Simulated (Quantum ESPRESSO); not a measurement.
# NaLaMnMoO6 (P-1) in Quantum ESPRESSO: reference runs

Reference runs on NaLaMnMoO6: the cell as given.

All numbers are computed with Quantum ESPRESSO 7.5; they aren't measurements. Logs are shortened: lines on timing, memory, paths and dates and some standing lists are left out, and cuts for length are marked.

## 1. The crystal as given

The typed cell holds 20 atoms: a = 5.405 Å, b = 5.405 Å, c = 8.221 Å, α = 90.22°, β = 89.77°, γ = 89.19°.

The cell was built by a generator and needn't be a form met in nature.

## 2. Single point, PBE, collinear spin, ferromagnetic start

Input file pw.in:

```
&CONTROL
  calculation = 'scf'
  prefix = 'pwscf'
  outdir = './tmp'
  pseudo_dir = './pseudo'
  tprnfor = .true.
  tstress = .true.
  disk_io = 'low'
/
&SYSTEM
  ibrav = 0
  celldm(1) = 8
  nat = 20
  ntyp = 5
  ecutwfc = 65
  ecutrho = 780
  nbnd = 109
  occupations = 'smearing'
  smearing = 'fd'
  degauss = 0.00367493
  nspin = 2
  starting_magnetization(1) = 0
  starting_magnetization(2) = 0
  starting_magnetization(3) = 0.2667
  starting_magnetization(4) = 0.0714
  starting_magnetization(5) = 0
/
&ELECTRONS
  conv_thr = 4d-09
  electron_maxstep = 120
  mixing_beta = 0.3
/
ATOMIC_SPECIES
Na    22.9898 na_pbe_v1.5.uspp.F.UPF
La   138.9055 La.paw.z_11.atompaw.wentzcovitch.v1.2.upf
Mn    54.9380 mn_pbe_v1.5.uspp.F.UPF
Mo    95.9500 Mo_ONCV_PBE-1.0.oncvpsp.upf
O     15.9990 O.pbe-n-kjpaw_psl.0.1.UPF
CELL_PARAMETERS alat
  1.2768005425764   0.0003354263871   0.0003448750177
  0.0176193339545   1.2766517266441  -0.0027755352455
  0.0071833214312  -0.0033849719207   1.9418707548772
ATOMIC_POSITIONS crystal
Na     0.5061900000    0.5065300000    0.2499900000
Na     0.4938100000    0.4934700000    0.7500100000
La     0.0120700000    0.0123300000    0.2500100000
La     0.9879300000    0.9876700000    0.7499900000
Mn     0.5000000000    0.0000000000    0.0000000000
Mn     0.0000000000    0.5000000000    0.5000000000
Mo     0.0000000000    0.5000000000    0.0000000000
Mo     0.5000000000    0.0000000000    0.5000000000
O      0.9477800000    0.5427400000    0.2324600000
O      0.0522200000    0.4572600000    0.7675400000
O      0.2812100000    0.2800900000    0.0483000000
O      0.7187900000    0.7199100000    0.9517000000
O      0.2050700000    0.7990800000    0.9995200000
O      0.7949300000    0.2009200000    0.0004800000
O      0.4565200000    0.0517600000    0.7324800000
O      0.5434800000    0.9482400000    0.2675200000
O      0.2009700000    0.7948700000    0.4990200000
O      0.7990300000    0.2051300000    0.5009800000
O      0.2800700000    0.2811900000    0.4516900000
O      0.7199300000    0.7188100000    0.5483100000
K_POINTS automatic
5 5 4 0 0 0
```

Input file pp_density.in:

```
&INPUTPP
  prefix = 'pwscf'
  outdir = './tmp'
  filplot = 'density.dat'
  plot_num = 0
/
&PLOT
  nfile = 1
  filepp(1) = 'density.dat'
  iflag = 3
  output_format = 6
  fileout = 'density.cube'
/
```

Input file pp_potential.in:

```
&INPUTPP
  prefix = 'pwscf'
  outdir = './tmp'
  filplot = 'potential.dat'
  plot_num = 11
/
&PLOT
  nfile = 1
  filepp(1) = 'potential.dat'
  iflag = 3
  output_format = 6
  fileout = 'potential.cube'
/
```

Input file pp_spin.in:

```
&INPUTPP
  prefix = 'pwscf'
  outdir = './tmp'
  filplot = 'spin.dat'
  plot_num = 6
/
&PLOT
  nfile = 1
  filepp(1) = 'spin.dat'
  iflag = 3
  output_format = 6
  fileout = 'spin.cube'
/
```

Potentials or basis: SSSP 1.3 efficiency PBE.

Launch:

```bash
> OMP_NUM_THREADS=1 mpirun -n 4 pw.x -nk 2 -in pw.in > pw.out
> OMP_NUM_THREADS=1 mpirun -n 1 pp.x -in pp_density.in > pp_density.out
> OMP_NUM_THREADS=1 mpirun -n 1 pp.x -in pp_potential.in > pp_potential.out
> OMP_NUM_THREADS=1 mpirun -n 1 pp.x -in pp_spin.in > pp_spin.out
```

pw.out:

```text
This program is part of the open-source Quantum ESPRESSO suite
     for quantum simulation of materials; please cite
         "P. Giannozzi et al., J. Phys.:Condens. Matter 21 395502 (2009);
         "P. Giannozzi et al., J. Phys.:Condens. Matter 29 465901 (2017);
         "P. Giannozzi et al., J. Chem. Phys. 152 154105 (2020);
     in publications or presentations arising from this work. More details at

     file La.paw.z_11.atompaw.wentzcovitch.v1.2.upf: wavefunction(s)  6S 0P 5D 0D 4F 0F renormalized
     file O.pbe-n-kjpaw_psl.0.1.UPF: wavefunction(s)  2P renormalized
     Message from routine setup:
     using ibrav=0 with symmetry is DISCOURAGED, use correct ibrav instead
[... 5 lines left out ...]
     --------------------
     sticks:   dense  smooth     PW     G-vecs:    dense   smooth      PW
     Min        3237    1078    296               298135    57349    8310
     Max        3238    1079    297               298138    57354    8313
     Sum        6475    2157    593               596273   114703   16623

     Using Slab Decomposition

     bravais-lattice index     =            0
     lattice parameter (alat)  =       8.0000  a.u.
     unit-cell volume          =    1620.6235 (a.u.)^3
     number of atoms/cell      =           20
     number of atomic types    =            5
     number of electrons       =       170.00
     number of Kohn-Sham states=          109
     kinetic-energy cutoff     =      65.0000  Ry
     charge density cutoff     =     780.0000  Ry
     scf convergence threshold =      4.0E-09
     mixing beta               =       0.3000
     number of iterations used =            8  plain     mixing
     Exchange-correlation= SLA  PW   PBX  PBC
                           (   1   4   3   4   0   0   0)

     celldm(1)=   8.000000  celldm(2)=   0.000000  celldm(3)=   0.000000
     celldm(4)=   0.000000  celldm(5)=   0.000000  celldm(6)=   0.000000

     crystal axes: (cart. coord. in units of alat)
               a(1) = (   1.276801   0.000335   0.000345 )
               a(2) = (   0.017619   1.276652  -0.002776 )
               a(3) = (   0.007183  -0.003385   1.941871 )

     reciprocal axes: (cart. coord. in units 2 pi/alat)
               b(1) = (  0.783211 -0.010816 -0.002916 )
               b(2) = ( -0.000206  0.783305  0.001366 )
               b(3) = ( -0.000139  0.001122  0.514970 )

     PseudoPot. # 1 for Na read from file:
     na_pbe_v1.5.uspp.F.UPF
     Pseudo is Ultrasoft, Zval =  9.0
     Generated by new atomic code, or converted to UPF format
     Using radial grid of  819 points,  5 beta functions with:
                l(1) =   0
                l(2) =   0
                l(3) =   1
                l(4) =   1
                l(5) =   2
     Q(r) pseudized with  8 coefficients,  rinner =    1.250   1.250   1.250
                                                       1.250   1.250

     PseudoPot. # 2 for La read from file:
     La.paw.z_11.atompaw.wentzcovitch.v1.2.upf
     Pseudo is Projector augmented-wave + core cor, Zval = 11.0
     Generated using ATOMPAW code
     Shape of augmentation charge: BESSEL
     Using radial grid of 1101 points,  8 beta functions with:
                l(1) =   0
                l(2) =   0
                l(3) =   1
[... 70 lines left out ...]
         6        Mn     tau(   6) = (   0.0124013   0.6366334   0.9695476  )
[... 12 lines left out ...]
        19        O      tau(  19) = (   0.3657925   0.3575467   0.8764397  )
        20        O      tau(  20) = (   0.9358107   0.9160555   1.0630004  )

     number of k points=    51  Fermi-Dirac smearing, width (Ry)=  0.0037
                       cart. coord. in units 2pi/alat
        k(    1) = (   0.0000000   0.0000000   0.0000000), wk =   0.0100000
        k(    2) = (  -0.0000348   0.0002804   0.1287425), wk =   0.0200000
        k(    3) = (   0.0000697  -0.0005608  -0.2574849), wk =   0.0100000
        k(    4) = (  -0.0000412   0.1566610   0.0002732), wk =   0.0200000
        k(    5) = (  -0.0000761   0.1569413   0.1290157), wk =   0.0200000
        k(    6) = (   0.0000285   0.1561002  -0.2572117), wk =   0.0200000
[... 43 lines left out ...]
        k(   50) = (   0.3133955  -0.1615480  -0.2589246), wk =   0.0200000
        k(   51) = (   0.3133606  -0.1612676  -0.1301821), wk =   0.0200000

     Dense  grid:   596273 G-vectors     FFT dimensions: (  96,  96, 144)

     Smooth grid:   114703 G-vectors     FFT dimensions: (  54,  54,  80)

     Check: negative core charge=   -0.000005
     Generating pointlists ...
     new r_m :   0.2340 (alat units)  1.8720 (a.u.) for type    1
     new r_m :   0.2499 (alat units)  1.9993 (a.u.) for type    2
     new r_m :   0.1892 (alat units)  1.5133 (a.u.) for type    3
     new r_m :   0.1893 (alat units)  1.5146 (a.u.) for type    4
     new r_m :   0.1892 (alat units)  1.5133 (a.u.) for type    5

     Initial potential from superposition of free atoms

     starting charge     168.9682, renormalised to     170.0000

     negative rho (up, down):  5.813E-05 6.027E-05
     Starting wfcs are  168 randomized atomic wfcs
     Checking if some PAW data can be deallocated...

     Self-consistent Calculation

     iteration #  1     ecut=    65.00 Ry     beta= 0.30
     Davidson diagonalization with overlap
     ethr =  1.00E-02,  avg # of iterations =  2.0

     negative rho (up, down):  1.426E-04 1.446E-04
[... 259 lines left out ...]
     iteration # 23     ecut=    65.00 Ry     beta= 0.30
     Davidson diagonalization with overlap
     ethr =  3.32E-12,  avg # of iterations =  2.1

     negative rho (up, down):  1.970E-04 2.760E-04

     Magnetic moment per site  (integrated on atomic sphere of radius R)
     atom   1 (R=0.234)  charge=  7.9790  magn= -0.0002
     atom   2 (R=0.234)  charge=  7.9790  magn= -0.0002
     atom   3 (R=0.250)  charge=  6.8609  magn= -0.0048
     atom   4 (R=0.250)  charge=  6.8609  magn= -0.0048
     atom   5 (R=0.189)  charge= 11.9054  magn=  3.0735
     atom   6 (R=0.189)  charge= 11.9055  magn=  3.0727
[... 12 lines left out ...]
     atom  19 (R=0.189)  charge=  5.3645  magn=  0.0212
     atom  20 (R=0.189)  charge=  5.3645  magn=  0.0212

     End of self-consistent calculation

     Number of k-points >= 100: set verbosity='high' to print the bands.

     the Fermi energy is    11.7714 ev

!    total energy              =   -2305.47291899 Ry
     estimated scf accuracy    <          1.1E-09 Ry
     smearing contrib. (-TS)   =      -0.00359291 Ry
     internal energy E=F+TS    =   -2305.46932608 Ry

     The total energy is F=E-TS. E is the sum of the following terms:
     one-electron contribution =    -574.93073886 Ry
     hartree contribution      =     383.40856268 Ry
     xc contribution           =    -229.28697525 Ry
     ewald contribution        =    -983.23672328 Ry
     one-center paw contrib.   =    -901.42345137 Ry

     total magnetization       =     6.87 Bohr mag/cell
     absolute magnetization    =     8.50 Bohr mag/cell

     convergence has been achieved in  23 iterations

     negative rho (up, down):  1.970E-04 2.760E-04

     Forces acting on atoms (cartesian axes, Ry/au):

     atom    1 type  1   force =    -0.00009998   -0.00010370   -0.00000217
     atom    2 type  1   force =     0.00009998    0.00010370    0.00000217
     atom    3 type  2   force =     0.00043823    0.00040873   -0.00000255
     atom    4 type  2   force =    -0.00043823   -0.00040873    0.00000255
     atom    5 type  3   force =     0.00000000    0.00000000    0.00000000
     atom    6 type  3   force =     0.00000000    0.00000000    0.00000000
[... 12 lines left out ...]
     atom   19 type  5   force =    -0.00131119    0.00127676   -0.00040846
     atom   20 type  5   force =     0.00131119   -0.00127676    0.00040846

     Total force =     0.005382     Total SCF correction =     0.000052

     Computing stress (Cartesian axis) and pressure

     negative rho (up, down):  1.970E-04 2.760E-04
          total   stress  (Ry/bohr**3)                   (kbar)     P=        2.70
   0.00002520   0.00000061   0.00000116            3.71        0.09        0.17
   0.00000061   0.00002500  -0.00000135            0.09        3.68       -0.20
   0.00000116  -0.00000135   0.00000482            0.17       -0.20        0.71

=------------------------------------------------------------------------------=
   JOB DONE.
=------------------------------------------------------------------------------=
```

pp_density.out:

```text
This program is part of the open-source Quantum ESPRESSO suite
     for quantum simulation of materials; please cite
         "P. Giannozzi et al., J. Phys.:Condens. Matter 21 395502 (2009);
         "P. Giannozzi et al., J. Phys.:Condens. Matter 29 465901 (2017);
         "P. Giannozzi et al., J. Chem. Phys. 152 154105 (2020);
     in publications or presentations arising from this work. More details at

     file La.paw.z_11.atompaw.wentzcovitch.v1.2.upf: wavefunction(s)  6S 0P 5D 0D 4F 0F renormalized
     file O.pbe-n-kjpaw_psl.0.1.UPF: wavefunction(s)  2P renormalized

     IMPORTANT: XC functional enforced from input :
     Exchange-correlation= PBE
                           (   1   4   3   4   0   0   0)
     Any further DFT definition will be discarded
     Please, verify this is what you really want

     G-vector sticks info
     --------------------
     sticks:   dense  smooth     PW     G-vecs:    dense   smooth      PW
     Sum        6475    2157    593               596273   114703   16623

     Using Slab Decomposition

     Check: negative core charge=   -0.000005

     negative rho (up, down):  1.970E-04 2.760E-04

     Calling punch_plot, plot_num =   0
     Writing data to file  density.dat
     Reading data from file  density.dat

     Writing data to be plotted to file density.cube
     Plot Type: 3D                     Output format: Gaussian cube

=------------------------------------------------------------------------------=
   JOB DONE.
=------------------------------------------------------------------------------=
```

It took 19 min on 4 MPI ranks of AMD EPYC 9R45 (Zen 5), shared host; peak memory 8.8 GiB.

Results:

```
Free energy                                           : -31367.5570 eV
Pressure                                              : 0.3 GPa
Largest force                                         : 0.048 eV/Å
Band gap on the k mesh                                : none (metal or under the smearing width)
Net moment                                            : 6.87 μB per cell
Absolute moment                                       : 8.50 μB per cell
Site moments                                          : Na -0.00; La -0.00; Mn +3.07; Mo -0.18; O +0.06, +0.02 μB
Valence electrons inside the program's atomic spheres : Na 7.98; La 6.86; Mn 11.91; Mo 8.78; O 5.34, 5.36, 5.39
```

Forces on the atoms (eV/Å):
```
Na  -0.003 -0.003  0.000
Na   0.003  0.003  0.000
La   0.011  0.011  0.000
La  -0.011 -0.011  0.000
Mn   0.000  0.000  0.000
Mn   0.000  0.000  0.000
Mo   0.000  0.000  0.000
Mo   0.000  0.000  0.000
O    0.009 -0.006  0.031
O   -0.009  0.006 -0.031
O    0.032 -0.034  0.010
O   -0.032  0.034 -0.010
O    0.027  0.022 -0.002
O   -0.027 -0.022  0.002
O    0.007 -0.009  0.032
O   -0.007  0.009 -0.032
O   -0.022 -0.028 -0.001
O    0.022  0.028  0.001
O   -0.034  0.033 -0.011
O    0.034 -0.033  0.011
```

Caveat: semilocal functionals often make such compounds metallic where correlation or magnetic order opens a gap, which also shifts bond lengths; only a ferromagnetic start was run, and an antiferromagnetic order may lie lower in energy.
